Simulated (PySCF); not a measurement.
# C₅H₅F₃O₂: runs on many settings, part 2 of 2

PySCF 2.14.0. Atoms count from 0. Earlier steps stand in the parts before.

## (4) Indirect couplings: PBE0/3-21G

Job settings and geometry (Å):

```
{"job": {"kind": "j", "xc": "PBE0", "basis": "3-21G", "scf": {"aux": "def2-universal-jkfit"}}, "charge": 0, "multiplicity": 1}
C      0.138180    -1.370062     1.228173
C      0.220485    -0.410438     0.316726
O     -0.833207     0.404859    -0.121537
C     -2.041532     0.245888     0.389207
F     -2.861252     1.123891    -0.177736
F     -2.569186    -0.970562     0.180777
F     -2.108027     0.449928     1.714307
C      1.517385    -0.088406    -0.368941
C      1.454063     1.017724    -1.374023
O      2.515773    -0.705376    -0.097105
H     -0.755735    -1.650188     1.755711
H      1.041036    -1.909082     1.457658
H      1.109017     1.929753    -0.891548
H      0.733265     0.765203    -2.148971
H      2.435321     1.174857    -1.812820
```

Method: PBE0/3-21G indirect spin-spin coupling, non-relativistic, gas phase.

The program printed:

```text
final grid: 140128 points
cycle   1  E = -639.0104597534  dE =  1.777e+00  |g| = 1.229e+00  |ddm| = 4.104e+00
cycle   2  E = -638.3952810087  dE =  6.152e-01  |g| = 2.208e+00  |ddm| = 3.931e+00
cycle   3  E = -639.2943861143  dE = -8.991e-01  |g| = 3.677e-01  |ddm| = 3.193e+00
cycle   4  E = -639.3202717035  dE = -2.589e-02  |g| = 7.301e-02  |ddm| = 4.331e-01
cycle   5  E = -639.3211063998  dE = -8.347e-04  |g| = 1.818e-02  |ddm| = 7.861e-02
cycle   6  E = -639.3211768769  dE = -7.048e-05  |g| = 5.629e-03  |ddm| = 2.214e-02
cycle   7  E = -639.3211830327  dE = -6.156e-06  |g| = 2.384e-03  |ddm| = 7.230e-03
cycle   8  E = -639.3211842366  dE = -1.204e-06  |g| = 3.799e-04  |ddm| = 3.176e-03
cycle   9  E = -639.3211842631  dE = -2.643e-08  |g| = 1.353e-04  |ddm| = 7.680e-04
cycle  10  E = -639.3211842665  dE = -3.404e-09  |g| = 3.289e-05  |ddm| = 1.642e-04
cycle  11  E = -639.3211842666  dE = -1.698e-10  |g| = 1.294e-05  |ddm| = 3.624e-05
converged SCF energy = -639.3211842666

Indirect spin-spin couplings (Hz)
  i      j    bonds     total        FC       PSO       DSO        SD
  0 C    4 F    4      0.563     0.370     0.232    -0.334     0.295
  0 C    5 F    4      2.116     2.266    -0.004     0.199    -0.345
  0 C    6 F    4      2.088     2.236    -0.004     0.198    -0.342
  0 C   10 H    1    122.737   121.584     0.163     0.990         -
  0 C   11 H    1    124.143   123.070     0.166     0.907         -
  0 C   12 H    4     -0.736    -0.602     0.117    -0.251         -
  0 C   13 H    4     -0.736    -0.602     0.117    -0.251         -
  1 C    4 F    3      0.383    -0.955     0.713    -0.344     0.969
  1 C    5 F    3     -1.630    -1.163    -0.552     0.143    -0.058
  1 C    6 F    3     -1.632    -1.164    -0.551     0.143    -0.060
  1 C   10 H    2     -8.815    -7.433    -1.191    -0.191         -
  1 C   11 H    2     -2.641    -1.057    -1.474    -0.110         -
  1 C   12 H    3      0.308     0.206    -0.075     0.177         -
  1 C   13 H    3      0.310     0.208    -0.075     0.177         -
  1 C   14 H    3      2.653     2.806     0.160    -0.313         -
  2 O    4 F    2    -33.272   -37.779     5.059    -0.125    -0.428
  2 O    5 F    2     -1.395    -3.156     4.881    -0.080    -3.040
  2 O    6 F    2     -1.334    -3.099     4.885    -0.080    -3.039
  2 O   10 H    3     -0.748    -1.137     0.418    -0.029         -
  2 O   11 H    3     -1.889    -2.438     0.342     0.206         -
  2 O   12 H    4     -1.071    -0.870     0.068    -0.269         -
  2 O   13 H    4     -1.070    -0.869     0.068    -0.268         -
  2 O   14 H    4     -1.537    -1.539    -0.107     0.109         -
  3 C    4 F    1   -249.772  -227.938   -28.202     1.913     4.455
  3 C    5 F    1   -294.029  -274.879   -25.798     1.919     4.728
  3 C    6 F    1   -294.067  -274.921   -25.795     1.919     4.730
  3 C   10 H    4      0.392     0.100    -0.201     0.492         -
  3 C   11 H    4     -0.418    -0.243     0.063    -0.238         -
  3 C   12 H    5      0.161     0.124     0.020     0.017         -
  3 C   13 H    5      0.160     0.124     0.021     0.016         -
  4 F    5 F    2     31.275    50.825   -55.151     0.326    35.276
  4 F    6 F    2     31.313    50.842   -55.143     0.326    35.288
  4 F    9 O    5      0.395     0.027     0.182     0.134     0.051
  4 F   10 H    5      0.786     1.451     0.588    -1.224    -0.029
  4 F   11 H    5      1.318     2.150     0.669    -1.440    -0.061
  4 F   14 H    6     -0.369     0.014     0.346    -0.709    -0.019
  5 F    6 F    2    -20.096    28.818   -84.621     0.461    35.247
  5 F    7 C    4      0.574     0.626     0.018    -0.108     0.038
  5 F   10 H    5      3.214     2.268    -0.990     1.858     0.078
  5 F   14 H    6     -0.314     0.100     0.469    -0.890     0.007
  6 F    7 C    4      0.569     0.620     0.018    -0.107     0.038
  6 F   10 H    5      3.183     2.234    -0.983     1.854     0.078
  6 F   14 H    6     -0.313     0.100     0.469    -0.889     0.007
  7 C   10 H    3      5.949     6.162     0.123    -0.336         -
  7 C   11 H    3      3.589     3.676    -0.231     0.144         -
  7 C   12 H    2     -6.468    -6.480    -0.125     0.137         -
  7 C   13 H    2     -6.466    -6.478    -0.125     0.137         -
  7 C   14 H    2     -5.249    -4.930    -0.349     0.030         -
  8 C   10 H    4      0.750     0.899     0.168    -0.317         -
  8 C   12 H    1    100.280    98.202     1.192     0.886         -
  8 C   13 H    1    100.271    98.192     1.193     0.886         -
  8 C   14 H    1    104.043   102.103     1.125     0.816         -
  9 O   10 H    4      0.544     0.716    -0.345     0.173         -
  9 O   11 H    4      0.446     0.691    -0.051    -0.194         -
  9 O   12 H    3     -2.173    -2.817     0.421     0.224         -
  9 O   13 H    3     -2.173    -2.816     0.420     0.223         -
  9 O   14 H    3     -0.296    -1.083     0.786     0.001         -
 10 H   11 H    2     -9.243    -7.869     1.289    -2.663         -
 10 H   12 H    5     -0.430     0.243     0.378    -1.052         -
 10 H   13 H    5     -0.430     0.243     0.378    -1.051         -
 11 H   12 H    5     -0.422     0.247     0.390    -1.059         -
 11 H   13 H    5     -0.421     0.248     0.390    -1.059         -
 11 H   14 H    5     -0.285     0.366     0.414    -1.065         -
 12 H   13 H    2    -18.073   -17.296     1.066    -1.843         -
 12 H   14 H    2    -13.613   -12.387     1.075    -2.301         -
 13 H   14 H    2    -13.618   -12.392     1.075    -2.301         -
```

Run time: 17 s. Hardware: 1 thread of Intel Xeon Platinum 8488C, shared host; peak memory 0.73 GiB.

This basis has no tight s functions, so the Fermi-contact terms are rough.

Beyond four bonds or across contacts, the largest of 1 Hz or more: F5–H10 3.2 Hz, F6–H10 3.2 Hz, F4–H11 1.3 Hz.

A choice of the couplings up to four bonds, sorted by the number of bonds, with means over like pairs; isotopes 13C, 19F, 1H, 17O:

```
   pair  bonds  J (Hz)  Fermi contact (Hz)  dihedral (°)
  C3–F4      1  -279.3              -259.2             –
 C0–H11      1   124.1               123.1             –
 C0–H10      1   122.7               121.6             –
 C8–H12      1   101.5                99.5             –
H12–H13      2   -15.1               -14.0             –
  F4–F5      2    14.2                43.5             –
  O2–F4      2   -12.0               -14.7             –
H10–H11      2    -9.2                -7.9             –
 C1–H10      2    -8.8                -7.4             –
 C7–H12      2    -6.1                -6.0             –
 C1–H11      2    -2.6                -1.1             –
 C7–H10      3     5.9                 6.2           180
 C7–H11      3     3.6                 3.7             0
 O2–H11      3    -1.9                -2.4          -180
 O9–H12      3    -1.5                -2.2             –
 C1–H12      3     1.1                 1.1             –
  C0–F4      4     1.6                 1.6             –
 O2–H12      4    -1.2                -1.1             –
```

Means hide unlike values in this fixed geometry: F4–F5 from -20.1 to 31.3 Hz; O2–F4 from -33.3 to -1.3 Hz. They hold only if the pairs exchange fast.

The spin-dipole term was solved for some atoms only; pairs without it lack that part.

The response was solved for the nuclei of F, H alone, so couplings that need other nuclei can be missing.

Quadrupole couplings from the field gradients of the same density:

```csv
atom,isotope,eQq/h (MHz),η
O9,17O,10.7,0.42
O2,17O,-10.4,0.65
```

Shifts (PBE0/pcSseg-1, unscaled) and these couplings together give the proton spectrum at 600 MHz below.

1H NMR δ 6.44 (d, J = 9.2 Hz, 1H), 5.57 (dq, J = 9.2, 2.4 Hz, 1H), 2.44 (s, 3H).

## (5) NMR shieldings: BHandHLYP/6-31G in cyclohexane

Same as in step 4 but for these lines:

```diff
@@ -1,2 +1,2 @@
-{"job": {"kind": "j", "xc": "PBE0", "basis": "3-21G", "scf": {"aux": "def2-universal-jkfit"}}, "charge": 0, "multiplicity": 1}
+{"job": {"kind": "nmr", "xc": "BHandHLYP", "basis": "6-31G", "solvent": "cyclohexane", "pop": true, "scf": {"guess": "vsap", "aux": "def2-qzvpp-jkfit"}}, "charge": 0, "multiplicity": 1}
 C      0.138180    -1.370062     1.228173
```

With the program's defaults for keys left out, this is: GIAO BHandHLYP/6-31G NMR shielding, non-relativistic, IEF-PCM cyclohexane.

The program printed:

```text
final grid: 140128 points
cycle   1  E = -642.3392328134  dE = -3.440e-01  |g| = 1.625e+00  |ddm| = 4.081e+00
cycle   2  E = -642.1143025924  dE =  2.249e-01  |g| = 2.026e+00  |ddm| = 3.845e+00
cycle   3  E = -642.9661663378  dE = -8.519e-01  |g| = 3.237e-01  |ddm| = 2.024e+00
cycle   4  E = -642.9843689123  dE = -1.820e-02  |g| = 1.096e-01  |ddm| = 3.894e-01
cycle   5  E = -642.9863867672  dE = -2.018e-03  |g| = 4.014e-02  |ddm| = 1.421e-01
cycle   6  E = -642.9867237932  dE = -3.370e-04  |g| = 3.807e-03  |ddm| = 3.703e-02
cycle   7  E = -642.9867280064  dE = -4.213e-06  |g| = 1.339e-03  |ddm| = 6.619e-03
cycle   8  E = -642.9867285639  dE = -5.575e-07  |g| = 4.249e-04  |ddm| = 2.124e-03
cycle   9  E = -642.9867286046  dE = -4.068e-08  |g| = 1.289e-04  |ddm| = 6.094e-04
cycle  10  E = -642.9867286090  dE = -4.457e-09  |g| = 3.586e-05  |ddm| = 2.058e-04
cycle  11  E = -642.9867286093  dE = -3.135e-10  |g| = 1.282e-05  |ddm| = 5.557e-05
converged SCF energy = -642.9867286093

GIAO shielding tensors (ppm)
atom      isotropic    diamagn.    paramagn.     s11        s22        s33       span
  0 C       92.444     260.582    -168.138      0.273     81.705    195.353    195.081
  1 C       52.305     251.398    -199.093    -47.471     96.704    107.682    155.153
  2 O      195.343     408.922    -213.579    170.996    198.410    216.624     45.629
  3 C       78.290     235.512    -157.222     74.314     75.277     85.279     10.965
  4 F      260.719     472.713    -211.993    192.947    212.374    376.838    183.891
  5 F      265.504     474.549    -209.044    183.784    239.546    373.183    189.398
  6 F      265.516     474.532    -209.016    183.755    239.472    373.320    189.565
  7 C        9.047     245.525    -236.478    -90.181     -2.987    120.308    210.488
  8 C      173.267     249.978     -76.711    151.477    166.316    202.008     50.531
  9 O     -277.562     394.627    -672.189   -835.339   -376.502    379.155   1214.494
 10 H       27.349      30.732      -3.383     24.887     25.109     32.052      7.165
 11 H       26.351      30.945      -4.594     23.812     25.765     29.475      5.663
 12 H       30.430      29.503       0.926     26.326     31.201     33.762      7.437
 13 H       30.430      29.501       0.929     26.329     31.193     33.767      7.438
 14 H       30.976      29.733       1.243     27.443     28.809     36.677      9.234
```

Wall time 16 s (1 thread of Intel Xeon Platinum 8488C, shared host); peak memory 0.7 GiB.

This run: σ C7 9.0, C1 52.3, C3 78.3, C0 92.4, H11 26.35, H10 27.35 ppm.

## (6) J couplings: BHandHLYP/MINI

Same as in step 5 but for these lines:

```diff
@@ -1,2 +1,2 @@
-{"job": {"kind": "nmr", "xc": "BHandHLYP", "basis": "6-31G", "solvent": "cyclohexane", "pop": true, "scf": {"guess": "vsap", "aux": "def2-qzvpp-jkfit"}}, "charge": 0, "multiplicity": 1}
+{"job": {"kind": "j", "xc": "BHandHLYP", "basis": "MINI", "scf": {"max_cycle": 96}}, "charge": -2, "multiplicity": 1}
 C      0.138180    -1.370062     1.228173
```

Method: BHandHLYP/MINI indirect spin-spin coupling, non-relativistic, gas phase.

The program printed:

```text
final grid: 140128 points
cycle   1  E = -637.9564908685  dE =  2.844e+00  |g| = 9.460e-01  |ddm| = 6.259e+00
cycle   2  E = -636.4286147324  dE =  1.528e+00  |g| = 2.482e+00  |ddm| = 5.917e+00
cycle   3  E = -638.2810787003  dE = -1.852e+00  |g| = 2.145e-01  |ddm| = 5.205e+00
cycle   4  E = -638.2917157625  dE = -1.064e-02  |g| = 1.445e-01  |ddm| = 7.227e-01
cycle   5  E = -638.2986690741  dE = -6.953e-03  |g| = 4.360e-02  |ddm| = 3.964e-01
cycle   6  E = -638.2994560333  dE = -7.870e-04  |g| = 1.376e-02  |ddm| = 1.338e-01
cycle   7  E = -638.2995244591  dE = -6.843e-05  |g| = 3.530e-03  |ddm| = 3.079e-02
cycle   8  E = -638.2995288359  dE = -4.377e-06  |g| = 1.226e-03  |ddm| = 8.345e-03
cycle   9  E = -638.2995294064  dE = -5.704e-07  |g| = 3.062e-04  |ddm| = 3.198e-03
cycle  10  E = -638.2995294387  dE = -3.236e-08  |g| = 6.724e-05  |ddm| = 7.480e-04
cycle  11  E = -638.2995294403  dE = -1.555e-09  |g| = 2.077e-05  |ddm| = 1.489e-04
cycle  12  E = -638.2995294404  dE = -1.728e-10  |g| = 5.178e-06  |ddm| = 5.257e-05
converged SCF energy = -638.2995294404

Indirect spin-spin couplings (Hz)
  i      j    bonds     total        FC       PSO       DSO        SD
  0 C    4 F    4      1.048     0.071     0.478    -0.316     0.816
  0 C    5 F    4      9.614    10.663    -1.146     0.208    -0.111
  0 C    6 F    4      9.622    10.665    -1.148     0.208    -0.102
  0 C   10 H    1     86.217    83.404     1.329     1.484         -
  0 C   11 H    1     97.811    95.625     0.830     1.357         -
  0 C   12 H    4     -3.820    -3.536    -0.043    -0.241         -
  0 C   13 H    4     -3.820    -3.537    -0.043    -0.241         -
  0 C   14 H    4     -0.164     0.111     0.049    -0.324         -
  1 C    4 F    3     -9.572    -5.854    -4.605    -0.319     1.207
  1 C    5 F    3     19.664    20.976    -0.860     0.162    -0.615
  1 C    6 F    3     19.791    21.084    -0.861     0.162    -0.595
  1 C   10 H    2     -6.015    -5.182    -0.748    -0.086         -
  1 C   11 H    2     -1.114    -0.288    -0.824    -0.002         -
  1 C   12 H    3    -11.083   -11.004    -0.267     0.188         -
  1 C   13 H    3    -11.100   -11.022    -0.266     0.189         -
  1 C   14 H    3      2.831     3.103     0.020    -0.291         -
  2 O    4 F    2    -17.780   -23.657     7.868    -0.153    -1.838
  2 O    5 F    2    -14.498    -8.723     2.098    -0.110    -7.762
  2 O    6 F    2    -14.506    -8.719     2.090    -0.110    -7.767
  2 O   10 H    3     -1.682    -1.947     0.308    -0.043         -
  2 O   11 H    3     -3.420    -3.826     0.211     0.194         -
  2 O   12 H    4      0.274     0.621    -0.076    -0.270         -
  2 O   13 H    4      0.274     0.621    -0.077    -0.270         -
  2 O   14 H    4     -0.334    -0.330    -0.102     0.099         -
  3 C    4 F    1   -234.862  -212.725   -25.851     2.027     1.688
  3 C    5 F    1   -280.180  -255.110   -27.870     2.031     0.769
  3 C    6 F    1   -280.400  -255.342   -27.860     2.030     0.771
  3 C   10 H    4      0.428    -0.048    -0.029     0.505         -
  3 C   11 H    4     -0.430    -0.303     0.097    -0.224         -
  3 C   12 H    5     -0.257    -0.318     0.045     0.017         -
  3 C   13 H    5     -0.258    -0.319     0.045     0.016         -
  3 C   14 H    5     -0.200    -0.055     0.076    -0.220         -
  4 F    5 F    2    104.263   -16.587    41.265     0.538    79.046
  4 F    6 F    2    104.254   -16.632    41.288     0.538    79.061
  4 F    9 O    5     -1.390     0.213    -2.327     0.130     0.595
  4 F   11 H    5      1.155     1.655     0.975    -1.393    -0.082
  4 F   12 H    6     -0.194    -0.395     0.049     0.190    -0.039
  4 F   13 H    6     -0.196    -0.396     0.049     0.189    -0.039
  4 F   14 H    6     -0.296     0.060     0.323    -0.675    -0.003
  5 F    6 F    2    135.783    49.060     6.276     0.674    79.773
  5 F    7 C    4    -15.061   -14.713    -0.482    -0.107     0.241
  5 F    8 C    5      3.914     3.875     0.188    -0.152     0.003
  5 F    9 O    5      9.945     8.084     2.067     0.094    -0.299
  5 F   10 H    5     -4.314    -5.872    -0.539     1.855     0.242
  5 F   11 H    5     -6.271    -4.997    -0.010    -0.740    -0.523
  5 F   12 H    6    -11.441   -11.906     1.053    -0.770     0.182
  5 F   13 H    6    -11.328   -11.936     0.718    -0.135     0.024
  5 F   14 H    6     -0.979    -0.617     0.562    -0.861    -0.063
  6 F    7 C    4    -15.149   -14.788    -0.485    -0.107     0.231
  6 F    8 C    5      3.932     3.893     0.188    -0.152     0.003
  6 F    9 O    5     10.004     8.118     2.074     0.094    -0.282
  6 F   10 H    5     -4.312    -5.875    -0.529     1.851     0.242
  6 F   11 H    5     -6.312    -5.038    -0.010    -0.738    -0.525
  6 F   12 H    6    -11.355   -11.964     0.718    -0.133     0.024
  6 F   13 H    6    -11.517   -11.981     1.053    -0.770     0.182
  6 F   14 H    6     -0.984    -0.623     0.562    -0.860    -0.063
  7 C   10 H    3      6.551     7.107    -0.243    -0.313         -
  7 C   11 H    3      4.059     4.296    -0.412     0.176         -
  7 C   12 H    2      5.002     4.638     0.158     0.207         -
  7 C   13 H    2      5.015     4.651     0.158     0.207         -
  7 C   14 H    2     -3.503    -3.628     0.008     0.117         -
  8 C   11 H    4     -0.394    -0.168     0.054    -0.279         -
  8 C   12 H    1     68.305    67.069     0.144     1.093         -
  8 C   13 H    1     68.309    67.072     0.145     1.093         -
  8 C   14 H    1     68.511    67.254     0.212     1.046         -
  9 O   10 H    4     -1.441    -1.761     0.158     0.162         -
  9 O   11 H    4     -1.001    -1.237     0.439    -0.203         -
  9 O   12 H    3     -4.712    -4.993     0.082     0.199         -
  9 O   13 H    3     -4.723    -5.003     0.082     0.199         -
  9 O   14 H    3      0.426     0.415     0.032    -0.021         -
 10 H   11 H    2     -3.568    -2.958     1.474    -2.084         -
 10 H   12 H    5      0.915     1.800     0.135    -1.020         -
 10 H   13 H    5      0.921     1.806     0.135    -1.020         -
 10 H   14 H    5     -0.480     0.583     0.220    -1.284         -
 11 H   12 H    5      1.129     1.982     0.175    -1.028         -
 11 H   13 H    5      1.133     1.986     0.175    -1.027         -
 11 H   14 H    5     -0.633     0.224     0.181    -1.038         -
 12 H   13 H    2     -0.377     0.218     0.753    -1.348         -
 12 H   14 H    2     -7.837    -6.876     0.834    -1.795         -
 13 H   14 H    2     -7.836    -6.876     0.834    -1.794         -
```

It took 11 s on 1 thread of Intel Xeon Platinum 8488C, shared host; peak memory 0.61 GiB.

It converged, yet the result is unsound: the charge was changed to -2, at the geometry of the original; the basis MINI is minimal; the reference is near a triplet instability, so Fermi-contact and spin-dipole terms are unreliable. Its HOMO lies at 8.85 eV, against -7.66 eV in step 4 (PBE0/3-21G); above zero, the added electrons are held by the basis alone.

## (7) Side by side: NMR shifts

Isotropic shieldings (ppm) of some atoms, chosen among heavy atoms and hydrogens apart, means over like atoms, with basis size and wall time:

| run | C1 | C3 | H10 | H12 | O9 | O2 | F4 | functions | time |
| --- | --- | --- | --- | --- | --- | --- | --- | --- | --- |
| PBE0/pcSseg-1 | 29.6 | 56.9 | 26.14 | 29.28 | -300.9 | 166.2 | 244.2 | 195 | 40 s |
| BHandHLYP/6-31G in cyclohexane | 52.3 | 78.3 | 27.35 | 30.61 | -277.6 | 195.3 | 263.9 | 100 | 16 s |

## (8) Outcome

The summary covers parts 1 to 2.

| quantity | value |
| --- | --- |
| 13C shifts against TMS (PBE0/pcSseg-1) | 195.1, 157.3, 130.0, 111.2, 28.9 ppm |
| 1H shifts against TMS (PBE0/pcSseg-1, means over atoms taken as alike) | 6.44, 5.57, 2.44 ppm |
| 17O shifts against H2O (PBE0/pcSseg-1) | 637.0, 169.9 ppm |
| 19F shifts against CFCl3 (PBE0/pcSseg-1, means over atoms taken as alike) | -73.3 ppm |
| potential on the surface of density 0.002 e/bohr³, 1st and 99th percentile | -1.36 V and 1.19 V |
| largest coupling of the table (PBE0/3-21G) | 1J(C,F) C3–F4, -279.3 Hz (mean over like pairs) |
| range of the shielding of O2 | 166.2 to 195.3 ppm |
| property runs in this session | 5, of which 0 failed and 2 gave unsound results |

**Reading.** Single values in the summary come from the first sound run of each kind (PBE0/3-21G; PBE0/pcSseg-1), which need not be the best level. C7 (ketone carbonyl carbon) lies farthest downfield among carbon, at 195.1 ppm; low-lying n→π* states of the double bond to the heteroatom give a large paramagnetic term (-255 ppm). At PBE0/pcSseg-1: Shielding is most anisotropic at O9 (span 1207 ppm, paramagnetic term -699 ppm). By nearest atom (PBE0/pcSseg-1), the HOMO sits on O9 66 %; C1, C8 about 9 % each and the LUMO on C0, C7 about 23 % each; O9 20 %. The basis of PBE0/3-21G has no polarisation functions, so its couplings are far from converged. In the run at PBE0/3-21G, the largest coupling of the table is C3–F4 (mean over like pairs), -279.3 Hz, of which the Fermi-contact term gives -259.2 Hz. Couplings across rotatable bonds belong to this one conformer; where others are populated, the observed values are averages. Density functionals describe couplings to fluorine poorly, F–F couplings above all, so those rows are rough. In ppm, O2 moves most: its shielding spreads over 29.2 ppm, from 166.2 (PBE0/pcSseg-1) to 195.3 (BHandHLYP/6-31G in cyclohexane). Couplings from bases without tight functions are rough.
